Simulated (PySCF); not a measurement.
**C2H6GeO2: NMR shifts, electronic excitations and K edges in gas and solvents**

Aim: compute the NMR shifts, electronic excitations and K edges of C2H6GeO2 (`C1C[O][GeH2][O]1`), and see what a dielectric continuum does where one was used.

Programs: PySCF 2.14.0, with density-fitted response routines of our own. Each step states its level of theory. These are calculated values for one molecule, in the gas phase or a continuum, unless marked as measured. Atoms are numbered from 0 throughout.

### 1 The molecule as given

11 atoms, charge 0, multiplicity 1; geometry from: GFN2-xTB.

Bonds of the start (Å): C0–C1 1.54, C1–O2 1.41, O2–Ge3 1.77, Ge3–O4 1.78, O4–C0 1.41, C0–H5 1.09, C0–H6 1.09, C1–H7 1.09, C1–H8 1.09, Ge3–H9 1.50, Ge3–H10 1.50.

### 2 Relaxing the molecule at PBE0-D3(BJ)/def2-SVP

What the job is given:

```
{"job": {"xc": "PBE0", "basis": "def2-SVP", "d3": "d3bj", "grid": 1, "kind": "geom"}, "charge": 0, "multiplicity": 1}
C     -0.685191     0.784549    -0.547924
C     -1.024181    -0.567413     0.099014
O      0.042544    -0.939417     0.949865
Ge     1.559122    -0.197252     0.402551
O      0.712054     0.844795    -0.758793
H     -1.181033     0.897472    -1.514382
H     -0.991539     1.602045     0.112212
H     -1.157813    -1.329054    -0.675590
H     -1.933528    -0.502626     0.700285
H      2.184286     0.516392     1.570250
H      2.480703    -1.106823    -0.363450
```

The program printed:

```text
step   0  E = -2306.33927733  max force = 0.011828
step   1  E = -2306.34099462  max force = 0.005233
step   2  E = -2306.34121491  max force = 0.000873
step   3  E = -2306.34122317  max force = 0.000283
optimisation converged
```

Wall time 30 s (1 thread, shared host).

Along the way:

```tsv
step	energy from step 0 (eV)	largest force component (eV/Å)
0	0.0000	0.6082
1	-0.0467	0.2691
2	-0.0527	0.0449
3	-0.0529	0.0146
```

Distances of close pairs at the start and the end, largest changes first:

```tsv
bond	before (Å)	after (Å)	change (Å)
Ge3–H10	1.504	1.536	+0.031
Ge3–H9	1.505	1.536	+0.031
O2–Ge3	1.775	1.790	+0.015
Ge3–O4	1.775	1.790	+0.014
C0–H6	1.094	1.108	+0.014
C1–H7	1.095	1.108	+0.014
C1–H8	1.092	1.102	+0.010
C0–H5	1.092	1.102	+0.010
```

The final coordinates are the input of the step that follows.

```tsv
at the end point	value
point group (found at 0.08 Å tolerance)	C2
rotational constants (GHz, main isotopes)	6.314, 3.271, 2.320
dipole moment (D)	0.04
```

### 3 Shielding tensors: PBE0/pcSseg-1 in dichloromethane

What the job is given:

```
{"job": {"kind": "nmr", "xc": "PBE0", "basis": "pcSseg-1", "solvent": "dichloromethane", "pop": true}, "charge": 0, "multiplicity": 1}
C     -0.840420     0.856521    -0.437474
C     -1.179090    -0.520610     0.142771
O     -0.154761    -0.900826     1.037662
Ge     1.373068    -0.153566     0.479722
O      0.546635     0.910091    -0.698562
H     -1.391180     1.035060    -1.375469
H     -1.128015     1.650280     0.280173
H     -1.270315    -1.262755    -0.674927
H     -2.139212    -0.495616     0.683678
H      2.039877     0.591579     1.645101
H      2.313220    -1.113624    -0.263413
```

With the program's defaults for keys left out, this is: GIAO PBE0/pcSseg-1 NMR shielding, non-relativistic, IEF-PCM dichloromethane.

The program printed:

```text
coarse grid: 42968 points
cycle   1  E = -2306.3433993284  dE = -5.948e-03  |g| = 1.248e+00  |ddm| = 3.067e+00
cycle   2  E = -2306.0416459925  dE =  3.018e-01  |g| = 1.784e+00  |ddm| = 1.837e+00
cycle   3  E = -2306.5245578216  dE = -4.829e-01  |g| = 1.953e-01  |ddm| = 1.305e+00
cycle   4  E = -2306.5304651337  dE = -5.907e-03  |g| = 6.662e-02  |ddm| = 1.368e-01
cycle   5  E = -2306.5308992893  dE = -4.342e-04  |g| = 7.651e-03  |ddm| = 4.127e-02
cycle   6  E = -2306.5309069789  dE = -7.690e-06  |g| = 1.852e-03  |ddm| = 5.686e-03
final grid: 90104 points
cycle   7  E = -2306.5308926788  dE =  1.526e-07  |g| = 2.057e-03  |ddm| = 3.011e-03
cycle   8  E = -2306.5308923626  dE =  3.162e-07  |g| = 2.367e-03  |ddm| = 3.057e-03
cycle   9  E = -2306.5308936366  dE = -1.274e-06  |g| = 1.749e-04  |ddm| = 1.625e-03
cycle  10  E = -2306.5308936417  dE = -5.122e-09  |g| = 1.821e-05  |ddm| = 1.138e-04
cycle  11  E = -2306.5308936418  dE = -6.503e-11  |g| = 6.204e-06  |ddm| = 1.487e-05
converged SCF energy = -2306.5308936418

GIAO shielding tensors (ppm)
atom      isotropic    diamagn.    paramagn.     s11        s22        s33       span
  0 C      115.738     244.299    -128.560     85.152    106.984    155.079     69.926
  1 C      115.754     244.650    -128.896     85.197    106.991    155.073     69.877
  2 O      307.059     402.054     -94.996    261.066    293.802    366.308    105.242
  3 Ge    1271.612    2756.566   -1484.954   1214.574   1239.466   1360.795    146.221
  4 O      307.070     401.834     -94.764    261.249    293.569    366.393    105.144
  5 H       27.160      28.407      -1.247     22.876     25.432     33.171     10.295
  6 H       27.470      29.112      -1.642     22.039     25.410     34.962     12.923
  7 H       27.471      29.366      -1.894     22.035     25.413     34.966     12.931
  8 H       27.160      28.324      -1.164     22.874     25.434     33.171     10.297
  9 H       25.542      27.412      -1.870     19.364     19.720     37.542     18.178
 10 H       25.542      27.490      -1.948     19.362     19.722     37.543     18.181
```

It took 21 s on 1 thread, shared host.

The references, computed at this level on geometries of the same kind, shield at (ppm): 1H TMS 31.24, 13C TMS 185.3, 17O H2O 342.0, 73Ge GeMe4 1329. Their shielding less the atom's gives the shift. The references are single molecules in the same continuum, so shifts against H2O, NH3, PH3, H3PO4 or CFCl3 are not on the usual liquid scales and can be off by tens of ppm. Atoms listed in one row are averaged.

```tsv
atoms	environment	σ (ppm)	δ (ppm)
C0, C1	sp3 CH2 bonded to O	115.7	69.6
H9, H10	hydrogen on a germanium bonded to 2 O, in a 5-membered ring	25.54	5.70
H5, H6, H7, H8	hydrogen on an sp3 CH2 bonded to O	27.32	3.93
O2, O4	oxygen bonded to C, Ge, in a 5-membered ring	307.1	35.0
Ge3	germanium bonded to 2 O, 2 H, in a 5-membered ring	1272	58
```

The run also stored atomic charges by several schemes (e):

```tsv
atoms	Mulliken	IAO	Hirshfeld	ESP fit
C0, C1	0.05	-0.07	-0.01	0.13
O2, O4	-0.72	-0.64	-0.28	-0.55
Ge3	0.87	1.04	0.50	0.80
```

Mayer bond orders: C0–C1 1.03, C1–O2 0.89, O2–Ge3 0.83, Ge3–O4 0.83, O4–C0 0.89.

Ring of atoms C0, C1, O2, Ge3, O4: NICS(0) -8.1, NICS(1) -3.0, NICS(1)zz -5.6 ppm (means of both faces).

### 4 Nuclear shieldings: PBE0/pcSseg-1 in water

Same as in step 3 but for these lines:

```diff
@@ -1,2 +1,2 @@
-{"job": {"kind": "nmr", "xc": "PBE0", "basis": "pcSseg-1", "solvent": "dichloromethane", "pop": true}, "charge": 0, "multiplicity": 1}
+{"job": {"kind": "nmr", "xc": "PBE0", "basis": "pcSseg-1", "solvent": "water", "pop": false}, "charge": 0, "multiplicity": 1}
 C     -0.840420     0.856521    -0.437474
```

Level: GIAO PBE0/pcSseg-1 NMR shielding, non-relativistic, IEF-PCM water.

The program printed:

```text
coarse grid: 42968 points
cycle   1  E = -2306.3458108495  dE = -8.314e-03  |g| = 1.247e+00  |ddm| = 3.067e+00
cycle   2  E = -2306.0511669911  dE =  2.946e-01  |g| = 1.773e+00  |ddm| = 1.814e+00
cycle   3  E = -2306.5259300570  dE = -4.748e-01  |g| = 1.930e-01  |ddm| = 1.285e+00
cycle   4  E = -2306.5316903445  dE = -5.760e-03  |g| = 6.595e-02  |ddm| = 1.345e-01
cycle   5  E = -2306.5321152549  dE = -4.249e-04  |g| = 7.445e-03  |ddm| = 4.043e-02
cycle   6  E = -2306.5321224770  dE = -7.222e-06  |g| = 1.780e-03  |ddm| = 5.378e-03
final grid: 90104 points
cycle   7  E = -2306.5321080248  dE =  1.208e-07  |g| = 1.960e-03  |ddm| = 2.892e-03
cycle   8  E = -2306.5321077592  dE =  2.657e-07  |g| = 2.234e-03  |ddm| = 2.890e-03
cycle   9  E = -2306.5321088893  dE = -1.130e-06  |g| = 1.607e-04  |ddm| = 1.530e-03
cycle  10  E = -2306.5321088936  dE = -4.323e-09  |g| = 1.693e-05  |ddm| = 1.040e-04
cycle  11  E = -2306.5321088937  dE = -5.548e-11  |g| = 6.085e-06  |ddm| = 1.462e-05
converged SCF energy = -2306.5321088937

GIAO shielding tensors (ppm)
atom      isotropic    diamagn.    paramagn.     s11        s22        s33       span
  0 C      115.784     244.337    -128.553     85.132    106.953    155.266     70.134
  1 C      115.800     244.687    -128.888     85.176    106.961    155.262     70.086
  2 O      308.206     402.314     -94.107    262.402    295.051    367.166    104.764
  3 Ge    1270.998    2756.556   -1485.558   1213.144   1240.662   1359.189    146.045
  4 O      308.214     402.093     -93.878    262.583    294.813    367.247    104.665
  5 H       27.132      28.381      -1.249     22.834     25.401     33.160     10.327
  6 H       27.447      29.094      -1.646     22.008     25.392     34.943     12.934
  7 H       27.448      29.348      -1.899     22.004     25.394     34.947     12.942
  8 H       27.131      28.299      -1.167     22.832     25.403     33.160     10.329
  9 H       25.521      27.371      -1.849     19.339     19.700     37.526     18.187
 10 H       25.521      27.449      -1.927     19.337     19.701     37.526     18.189
```

It took 17 s on 1 thread, shared host.

This run: δ C0 69.7, O2 35.0, Ge3 58, H9 5.72, H5 3.95 ppm (means over like atoms).

### 5 Ultraviolet spectrum: CAM-B3LYP/def2-SVPD

Same as in step 4 but for these lines:

```diff
@@ -1,2 +1,2 @@
-{"job": {"kind": "nmr", "xc": "PBE0", "basis": "pcSseg-1", "solvent": "water", "pop": false}, "charge": 0, "multiplicity": 1}
+{"job": {"kind": "uv", "xc": "CAM-B3LYP", "basis": "def2-SVPD", "dynamic": true, "nstates": 6, "ntriplets": 0}, "charge": 0, "multiplicity": 1}
 C     -0.840420     0.856521    -0.437474
```

Method: TDDFT CAM-B3LYP/def2-SVPD, vertical, gas phase, core orbitals frozen in the response.

The program printed:

```text
coarse grid: 42968 points
cycle   1  E = -2306.7219012849  dE =  9.393e-02  |g| = 9.956e-01  |ddm| = 4.512e+00
cycle   2  E = -2306.5464656768  dE =  1.754e-01  |g| = 1.425e+00  |ddm| = 2.743e+00
cycle   3  E = -2306.8972299880  dE = -3.508e-01  |g| = 7.407e-02  |ddm| = 1.480e+00
cycle   4  E = -2306.8980011389  dE = -7.712e-04  |g| = 3.973e-02  |ddm| = 1.349e-01
cycle   5  E = -2306.8981978761  dE = -1.967e-04  |g| = 5.101e-03  |ddm| = 4.309e-02
cycle   6  E = -2306.8982021156  dE = -4.240e-06  |g| = 9.356e-04  |ddm| = 1.158e-02
final grid: 90104 points
cycle   7  E = -2306.8981473440  dE = -1.860e-07  |g| = 6.917e-04  |ddm| = 4.730e-03
cycle   8  E = -2306.8981473690  dE = -2.492e-08  |g| = 6.186e-04  |ddm| = 1.945e-03
cycle   9  E = -2306.8981474524  dE = -8.342e-08  |g| = 7.521e-05  |ddm| = 7.901e-04
cycle  10  E = -2306.8981474534  dE = -1.041e-09  |g| = 2.619e-05  |ddm| = 1.134e-04
cycle  11  E = -2306.8981474536  dE = -1.551e-10  |g| = 8.052e-06  |ddm| = 4.601e-05
converged SCF energy = -2306.8981474536

Static polarisability (au): isotropic 57.637, principal 51.592 53.937 67.382

Singlet excitations
state   eV       nm        f      main configurations
  1   6.6940    185.2   0.00474   H-1->L 0.90
  2   6.7458    183.8   0.00409   H->L 0.92
  3   7.3156    169.5   0.00002   H->L+1 0.50, H->L+2 0.42
  4   7.5142    165.0   0.01804   H-1->L+2 0.47, H-1->L+1 0.39
  5   7.6105    162.9   0.00094   H->L+1 0.42, H->L+2 0.36, H->L+4 0.12
  6   7.7319    160.4   0.08435   H-1->L+1 0.56, H-1->L+2 0.36
```

It took 31 s on 1 thread, shared host.

Frontier orbitals and where they lie:

```tsv
orbital	eV	atoms
HOMO−3	-10.81	O4 42 %, O2 42 %, Ge3 6 %
HOMO−2	-10.37	O2 20 %, O4 20 %, C0 17 %
HOMO−1	-9.49	O4 27 %, O2 27 %, Ge3 12 %
HOMO	-9.26	O2 30 %, O4 30 %, C1 11 %
LUMO	0.77	Ge3 42 %, O2 13 %, O4 13 %
LUMO+1	1.05	Ge3 48 %, H10 12 %, H9 12 %
LUMO+2	1.45	Ge3 32 %, H9 12 %, H10 12 %
```

With each of the 6 states as a Gaussian band of 0.4 eV half-width at 1/e, the curve within the window shown has maxima at 161 nm (ε 4,000) L/(mol cm). Beyond the last state computed it falls off for lack of states. The curve at chosen wavelengths:

nm, ε (L/mol/cm) and a bar:
```
      154       2095 ################
      156       2947 ######################
      158       3641 ###########################
      160       3995 ##############################
      162       3931 ##############################
      164       3504 ##########################
      166       2856 #####################
      168       2154 ################
      170       1526 ###########
      172       1042 ########
      174        715 #####
      176        526 ####
      178        433 ###
      179        411 ###
      181        392 ###
      183        383 ###
      185        369 ###
      187        341 ##
      189        300 ##
      191        251 ##
      193        200 #
      195        151 #
      197        110 #
      199         76 
      201         51 
      203         33
```

Ground-state properties from the same run:

```tsv
property	computed
dipole moment (D)	0.05
polarisability (Å³)	8.54
HOMO–LUMO gap (eV)	10.03
−ε(HOMO) (eV)	9.26
C6 with itself (au)	1391
```

(Continued in part 2 of 2.)
